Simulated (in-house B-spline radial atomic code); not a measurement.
**Rn¹²⁺: density, ELF and screening along the radius**

How do the shells of Rn¹²⁺ show in real space, and how much do the settings move them?

The numbers are computed with in-house B-spline radial atomic code version 1 (several methods, spin-polarised, as named in each step; spherical all-electron atom at the radial basis limit), except any that are marked as measured or tabulated.

## Step 1: The system

```
element       : radon (Z = 86)
charge        : +12
electrons     : 74
configuration : [Xe] 4f14 5d5 6s1
nucleus       : point (non-relativistic runs) or finite (X2C runs)
```

The outer shells:

[Xe] 4f14 5d5 6s1
```
[Xe] core
4f [↑↓][↑↓][↑↓][↑↓][↑↓][↑↓][↑↓]
5d [↑ ][↑ ][↑ ][↑ ][↑ ]
6s [↑ ]
```

Where spins are not typed, each open shell is filled with up spins first.

## Step 2: r2SCAN, X2C, [Xe] 4f14 5d5 6s1

The run's settings:

```ini
Z = 86
electrons = 74.0
configuration = [Xe] 4f14 5d5 6s1
hamiltonian = x2c
method = r2scan
spin_polarised = True
nucleus = fermi
rms_radius = 5.6915
mass_number = 222
atomic_mass = 222.017576017
speed_of_light = 137.035999084
```

On the command line:

```sh
$ python run_scf.py task.json out
```

One command runs all members of the session, one after another, from task.json.

The program writes no log. Results of the run, from its result record (rounded, main fields):

```text
{
  "status": "converged",
  "scf [iteration, energy, orbital gradient]": [
    [1, -23518.2107333, 0.195],
    [2, -23518.2255077, 0.00271],
    [3, -23518.2255198, 0.00112],
    [4, -23518.2255212, 0.000525],
    [5, -23518.2255216, 3.22e-05],
    [6, -23518.2255216, 6.29e-06],
    [7, -23518.2255216, 1.8e-06],
    [8, -23518.2255216, 3.88e-07]
  ],
  "energy [hartree]": {"total": -23518.2255216, "kinetic": 27904.3959073, "nuclear": -59394.8901013, "coulomb": 8394.60182112, "xc": -422.333148775},
  "orbitals [hartree, bohr; first row names the columns]": [
    ["name", "occ", "eps", "<r>", "<r^2>", "<1/r>", "r_max"],
    ["1s up", 1.0, -3619.5674, 0.014147, 0.00028596, 123.84, 0.0080866],
    ["1s down", 1.0, -3619.5634, 0.014147, 0.00028596, 123.84, 0.0080866],
    ["2s up", 1.0, -666.6348, 0.062297, 0.0046679, 29.385, 0.053206],
    ["2s down", 1.0, -666.58084, 0.062295, 0.0046677, 29.387, 0.053205],
    ["2p up", 3.0, -569.95724, 0.057259, 0.0040315, 22.647, 0.044127],
    ["2p down", 3.0, -569.91379, 0.057256, 0.0040312, 22.648, 0.044125],
    ["3s up", 1.0, -169.9396, 0.16239, 0.030333, 10.478, 0.15081],
    ["3s down", 1.0, -169.92852, 0.16238, 0.030329, 10.478, 0.15082],
    ["3p up", 3.0, -142.33889, 0.1648, 0.031631, 8.7098, 0.15133],
    ["3p down", 3.0, -142.32375, 0.16479, 0.031624, 8.7098, 0.15134],
    ["3d up", 5.0, -114.29073, 0.15051, 0.026508, 7.9616, 0.12383],
    ["3d down", 5.0, -114.25594, 0.15051, 0.026508, 7.961, 0.12386],
    ["4s up", 1.0, -46.72509, 0.35609, 0.14324, 4.386, 0.33777],
    ["4s down", 1.0, -46.68129, 0.35627, 0.14335, 4.3815, 0.33792],
    ["4p up", 3.0, -37.575693, 0.37947, 0.16372, 3.7511, 0.3565],
    ["4p down", 3.0, -37.537236, 0.37955, 0.16373, 3.7483, 0.35668],
    ["4d up", 5.0, -27.048254, 0.39773, 0.18235, 3.3352, 0.36203],
    ["4d down", 5.0, -27.000671, 0.39753, 0.18206, 3.335, 0.36227],
    ["5s up", 1.0, -15.038207, 0.75632, 0.63796, 1.8837, 0.71644],
    ["5s down", 1.0, -14.80084, 0.7513, 0.62984, 1.9032, 0.713],
    ["5p up", 3.0, -12.236984, 0.83634, 0.78197, 1.6207, 0.7869],
    ["5p down", 3.0, -11.956214, 0.82996, 0.77048, 1.638, 0.78234],
    ["4f up", 7.0, -15.801204, 0.40477, 0.19346, 2.9623, 0.32078],
    ["4f down", 7.0, -15.743244, 0.40346, 0.19187, 2.9679, 0.32089],
    ["5d up", 5.0, -8.8717544, 0.96439, 1.0461, 1.3643, 0.89249],
    ["6s up", 1.0, -6.7611598, 1.4378, 2.2934, 0.95953, 1.4152]
  ],
  "sum_r [bohr^k]": {"-1": 722.6256, "1": 28.70479, "2": 19.78704},
  "radius_at_0.001 [bohr]": 2.457,
  "radius_enclosing_fraction [bohr]": {"0.5": 0.3031, "0.9": 0.8722, "0.99": 1.537},
  "slater [hartree]": {"F0(5d up,5d up)": 0.93058, "F2(5d up,5d up)": 0.49928, "F4(5d up,5d up)": 0.34232, "F0(5d up,6s up)": 0.715, "G2(5d up,6s up)": 0.1302, "F0(6s up,6s up)": 0.62289}
}
```

It took 0.52 s on 1 thread, shared host.

radius_at_0.001 is where the density falls to 0.001 electrons per bohr³. Meta-GGA runs start from a PBE run whose iterations are not counted.

The record's radial tables, every 2nd point:

```
r (bohr)  4πr²n (1/bohr)        ELF  screened charge r·V (e)  reduced gradient s  4πr²(n↑−n↓)
 0.00297           79.08     0.9985                    83.96              0.7164      0.02152
 0.00455           106.8     0.9953                    82.96              0.6852      0.02642
 0.00696           126.1     0.9786                    81.56              0.7074      0.02488
  0.0106           125.1     0.8606                    79.63              0.7623      0.01260
  0.0163           109.0     0.4329                    76.91              0.7011   -0.0004907
  0.0249           116.6     0.3687                    73.22              0.3614      0.03272
  0.0380           157.6     0.7035                    68.25              0.3098       0.1887
  0.0582           152.9     0.6188                    61.93              0.4740       0.5742
  0.0890           130.3     0.3616                    54.24              0.2721        1.097
   0.136           155.7     0.7100                    45.24              0.3080       0.4665
   0.208           96.07     0.3183                    35.88              0.4181       0.4379
   0.318           107.8     0.6689                    26.46              0.2091        2.209
   0.487           59.84     0.4914                    19.15              0.5591      0.09699
   0.744           27.88     0.5245                    14.71              0.4221        5.904
    1.14           10.64     0.5593                    12.53              0.9333        5.713
    1.74           1.326     0.2800                    12.04               2.348        1.199
    2.66         0.03035    0.08992                    12.00               12.46      0.03021
    4.07         0.00002  0.0005731                    12.00               214.7      0.00002
```

## Step 3: Hartree-Fock, non-rel., [Kr] 4d10 4f14 5s2 5p5 5d6 6f1

The run's settings:

```ini
Z = 86
electrons = 74.0
configuration = [Kr] 4d10 4f14 5s2 5p5 5d6 6f1
hamiltonian = nr
method = hf
spin_polarised = True
```

Results of the run:

```text
{
  "status": "converged",
  "scf [iteration, energy, orbital gradient]": [
    [1, -21787.3868071, 1.27],
    [2, -21809.2484726, 0.932],
    [3, -21816.6443309, 0.183],
    [4, -21817.028946, 0.046],
    [5, -21817.0470383, 0.0236],
    [6, -21817.052572, 0.000971],
    [7, -21817.0525835, 0.000262],
    [8, -21817.052584, 2.3e-05],
    [9, -21817.052584, 2.19e-06],
    [10, -21817.052584, 1.05e-07]
  ],
  "energy [hartree]": {"total": -21817.052584, "kinetic": 21817.0525524, "nuclear": -51271.4555513, "coulomb": 8016.07305114, "exact_exchange": -378.722636218},
  "orbitals [hartree, bohr; first row names the columns]": [
    ["name", "occ", "eps", "<r>"],
    ["1s up", 1.0, -3238.5206, 0.017592],
    ["1s down", 1.0, -3238.5039, 0.017592],
    ["2s up", 1.0, -565.07284, 0.073792],
    ["2s down", 1.0, -565.0029, 0.07379],
    ["2p up", 3.0, -544.85395, 0.062347],
    ["2p down", 3.0, -544.778, 0.062345],
    ["3s up", 1.0, -146.45763, 0.18458],
    ["3s down", 1.0, -146.41024, 0.18453],
    ["3p up", 3.0, -136.71657, 0.17558],
    ["3p down", 3.0, -136.66387, 0.17556],
    ["3d up", 5.0, -118.77459, 0.1528],
    ["3d down", 5.0, -118.70843, 0.15283],
    ["4s up", 1.0, -41.847295, 0.39779],
    ["4s down", 1.0, -41.7615, 0.39766],
    ["4p up", 3.0, -37.422036, 0.39909],
    ["4p down", 3.0, -37.318503, 0.39946],
    ["4d up", 5.0, -29.272759, 0.39914],
    ["4d down", 5.0, -29.148738, 0.39953],
    ["4f up", 7.0, -18.038226, 0.39586],
    ["4f down", 7.0, -17.961196, 0.39436],
    ["5s up", 1.0, -14.455929, 0.83333],
    ["5s down", 1.0, -13.782083, 0.8328],
    ["5p up", 3.0, -12.711909, 0.86802],
    ["5p down", 2.0, -12.080685, 0.86919],
    ["5d up", 5.0, -9.6046723, 0.95369],
    ["5d down", 1.0, -9.2169077, 0.96367],
    ["6f up", 1.0, -3.5725036, 2.3218]
  ],
  "sum_r [bohr^k]": {"-1": 596.1797, "1": 30.28605, "2": 24.36193}
}
```

Wall time 0.52 s (1 thread, shared host).

Fields along the radius, from the same record (one point in 4):

```
r (bohr)  4πr²n (1/bohr)       ELF  screened charge r·V (e)  reduced gradient s  4πr²(n↑−n↓)
 0.00336           36.48    0.9982                    84.02              0.4353     -0.00006
 0.00819           95.63    0.9830                    81.39              0.5558     0.004848
  0.0199           103.9    0.4635                    75.98              0.6444      0.07037
  0.0486           155.1    0.7074                    65.55              0.3239       0.3304
   0.118           144.4    0.5425                    49.04              0.2233       0.9469
   0.288           99.97    0.4932                    29.07              0.1602        2.281
   0.702           27.48    0.3485                    15.61              0.3924        5.598
    1.71          0.9789  0.007716                    12.27               2.401       0.5881
    4.17         0.02564  0.001001                    12.00               10.79      0.02564
```

## Step 4: PBE, X2C, [Kr] 4d9 4f14 5s2 5p6 5d6 6p1

The run's settings:

```ini
Z = 86
electrons = 74.0
configuration = [Kr] 4d9 4f14 5s2 5p6 5d6 6p1
hamiltonian = x2c
method = pbe,pbe
spin_polarised = True
nucleus = fermi
rms_radius = 5.6915
mass_number = 222
atomic_mass = 222.017576017
speed_of_light = 137.035999084
```

Results of the run:

```text
{
  "status": "converged",
  "scf [iteration, energy, orbital gradient]": [
    [1, -23476.5959486, 1.37],
    [2, -23490.7928738, 0.764],
    [3, -23498.8044028, 0.155],
    [4, -23499.024981, 0.045],
    [5, -23499.0410328, 0.0132],
    [6, -23499.0425356, 0.00464],
    [7, -23499.0427836, 4.39e-05],
    [8, -23499.0427836, 1.72e-06],
    [9, -23499.0427836, 8.66e-08]
  ],
  "energy [hartree]": {"total": -23499.0427836, "kinetic": 27888.2419871, "nuclear": -59309.1739866, "coulomb": 8342.80108926, "xc": -420.911873343},
  "orbitals [hartree, bohr; first row names the columns]": [
    ["name", "occ", "eps", "<r>"],
    ["1s up", 1.0, -3616.7292, 0.014144],
    ["1s down", 1.0, -3616.726, 0.014144],
    ["2s up", 1.0, -665.84464, 0.062303],
    ["2s down", 1.0, -665.77861, 0.062301],
    ["2p up", 3.0, -569.58332, 0.057247],
    ["2p down", 3.0, -569.52748, 0.057245],
    ["3s up", 1.0, -169.9164, 0.16249],
    ["3s down", 1.0, -169.88787, 0.16248],
    ["3p up", 3.0, -142.53366, 0.16483],
    ["3p down", 3.0, -142.50214, 0.16482],
    ["3d up", 5.0, -114.75897, 0.15039],
    ["3d down", 5.0, -114.70758, 0.15039],
    ["4s up", 1.0, -46.976221, 0.35542],
    ["4s down", 1.0, -46.883035, 0.35548],
    ["4p up", 3.0, -37.904333, 0.37852],
    ["4p down", 3.0, -37.813993, 0.37856],
    ["4d up", 5.0, -27.516519, 0.39558],
    ["4d down", 4.0, -27.422718, 0.39554],
    ["4f up", 7.0, -16.410237, 0.39962],
    ["4f down", 7.0, -16.321616, 0.39904],
    ["5s up", 1.0, -15.186652, 0.74633],
    ["5s down", 1.0, -15.019482, 0.74422],
    ["5p up", 3.0, -12.359342, 0.82491],
    ["5p down", 3.0, -12.174368, 0.82306],
    ["5d up", 5.0, -9.0028456, 0.94947],
    ["5d down", 1.0, -8.8072391, 0.94958],
    ["6p up", 1.0, -5.8635567, 1.589]
  ],
  "sum_r [bohr^k]": {"-1": 721.6468, "1": 29.16739, "2": 20.74696}
}
```

It took 0.35 s on 1 thread, shared host.

Fields along the radius, from the same record (one point in 4):

```
r (bohr)  4πr²n (1/bohr)      ELF  screened charge r·V (e)  reduced gradient s  4πr²(n↑−n↓)
 0.00305           80.82   0.9984                    83.91              0.7133   -0.0008102
 0.00720           126.8   0.9753                    81.44              0.7113     0.001701
  0.0170           108.0   0.3983                    76.61              0.6755      0.03011
  0.0400           161.1   0.7248                    67.60              0.3278       0.3593
  0.0944           133.5   0.4010                    53.15              0.2328        2.102
   0.223           92.04   0.2951                    34.51              0.3306        1.313
   0.525           47.52   0.3664                    18.48              0.5704        2.005
    1.24           7.592   0.3751                    12.41               1.148        3.409
    2.92         0.02797  0.01865                    12.00               12.06      0.02779
```

## Step 5: Hartree-Fock, X2C, [Kr] 4d10 4f14 5s2 5p5 5d6 6s1

The run's settings:

```ini
Z = 86
electrons = 74.0
configuration = [Kr] 4d10 4f14 5s2 5p5 5d6 6s1
hamiltonian = x2c
method = hf
spin_polarised = True
nucleus = fermi
rms_radius = 5.6915
mass_number = 222
atomic_mass = 222.017576017
speed_of_light = 137.035999084
```

Results of the run:

```text
{
  "status": "converged",
  "scf [iteration, energy, orbital gradient]": [
    [1, -23490.1724309, 1.4],
    [2, -23505.2525118, 0.626],
    [3, -23508.6523605, 0.118],
    [4, -23508.8264009, 0.0416],
    [5, -23508.8381647, 0.0149],
    [6, -23508.8402348, 0.00442],
    [7, -23508.8403819, 0.000188],
    [8, -23508.8403821, 1.98e-05],
    [9, -23508.8403821, 1.29e-06],
    [10, -23508.8403821, 7.85e-08]
  ],
  "energy [hartree]": {"total": -23508.8403821, "kinetic": 27890.7883743, "nuclear": -59372.1875598, "coulomb": 8387.68559898, "exact_exchange": -415.126795667},
  "orbitals [hartree, bohr; first row names the columns]": [
    ["name", "occ", "eps", "<r>"],
    ["1s up", 1.0, -3644.982, 0.014139],
    ["1s down", 1.0, -3644.9525, 0.014139],
    ["2s up", 1.0, -676.4177, 0.062258],
    ["2s down", 1.0, -676.34441, 0.062257],
    ["2p up", 3.0, -578.30283, 0.057262],
    ["2p down", 3.0, -578.2243, 0.057261],
    ["3s up", 1.0, -174.77498, 0.16224],
    ["3s down", 1.0, -174.7255, 0.16223],
    ["3p up", 3.0, -146.49783, 0.16471],
    ["3p down", 3.0, -146.44616, 0.1647],
    ["3d up", 5.0, -117.72025, 0.15053],
    ["3d down", 5.0, -117.65504, 0.15056],
    ["4s up", 1.0, -49.241978, 0.35579],
    ["4s down", 1.0, -49.118199, 0.35613],
    ["4p up", 3.0, -39.766389, 0.37872],
    ["4p down", 3.0, -39.649479, 0.37923],
    ["4d up", 5.0, -28.801362, 0.39637],
    ["4d down", 5.0, -28.672789, 0.39663],
    ["4f up", 7.0, -16.949706, 0.4035],
    ["4f down", 7.0, -16.870492, 0.40148],
    ["5s up", 1.0, -16.080151, 0.75729],
    ["5s down", 1.0, -15.405465, 0.75397],
    ["5p up", 3.0, -13.065957, 0.83654],
    ["5p down", 2.0, -12.430165, 0.83271],
    ["5d up", 5.0, -9.3292464, 0.96052],
    ["5d down", 1.0, -8.9321521, 0.96761],
    ["6s up", 1.0, -6.9526187, 1.4529]
  ],
  "sum_r [bohr^k]": {"-1": 722.334, "1": 28.80959, "2": 20.03342}
}
```

Wall time 0.65 s (1 thread, shared host).

The record's radial tables, every 4th point:

```
r (bohr)  4πr²n (1/bohr)      ELF  screened charge r·V (e)  reduced gradient s  4πr²(n↑−n↓)
 0.00298           79.23   0.9985                    83.95              0.7154      0.02179
 0.00698           126.2   0.9786                    81.55              0.7075      0.03365
  0.0163           108.9   0.4326                    76.92              0.7021      0.07242
  0.0382           157.9   0.7060                    68.19              0.3109       0.2971
  0.0895           130.7   0.3648                    54.13              0.2686        1.029
   0.210           95.26   0.3117                    35.68              0.4067       0.4248
   0.490           58.86   0.4878                    19.12              0.5688       0.1776
    1.15           10.59   0.5322                    12.53              0.9224        5.192
    2.69         0.02952  0.08641                    12.00               12.52      0.02851
```

## Step 6: The runs side by side

| run | total energy (hartree) | highest level (eV) | radius holding 50 / 90 / 99 % (bohr) | radius at n = 0.001 (bohr) | ELF minima on the full grid (bohr) |
| --- | --- | --- | --- | --- | --- |
| r2SCAN, X2C, [Xe] 4f14 5d5 6s1 | -23518.2255 | -183.98 | 0.303 / 0.872 / 1.54 | 2.46 | 0.020, 0.089, 0.21, 0.60 |
| Hartree-Fock, non-rel., [Kr] 4d10 4f14 5s2 5p5 5d6 6f1 | -21817.0526 | -97.213 | 0.309 / 0.904 / 2.03 | 3.46 | 0.025, 0.095, 0.23, 0.56, 1.7 |
| PBE, X2C, [Kr] 4d9 4f14 5s2 5p6 5d6 6p1 | -23499.0428 | -159.56 | 0.303 / 0.887 / 1.60 | 2.63 | 0.021, 0.076, 0.22, 0.53 |
| Hartree-Fock, X2C, [Kr] 4d10 4f14 5s2 5p5 5d6 6s1 | -23508.8404 | -189.19 | 0.303 / 0.880 / 1.55 | 2.48 | 0.020, 0.089, 0.21, 0.61 |

What this shows: In the first run ELF has 4 minima on the grid, which mark the borders between shells. On the record's full grid the screened charge (r times the electrostatic potential) falls from 85.8 near the nucleus to 12.00 at 5.0 bohr; far out it tends to the net charge, 12. The radius that holds 99 % of the electrons runs from 1.54 bohr (r2SCAN, X2C, [Xe] 4f14 5d5 6s1) to 2.03 bohr (Hartree-Fock, non-rel., [Kr] 4d10 4f14 5s2 5p5 5d6 6f1). The grid is coarse (about 24 % a step), so the places of minima are rough. For X2C runs ELF uses the non-relativistic kinetic energy density, and the fields carry no picture-change correction.
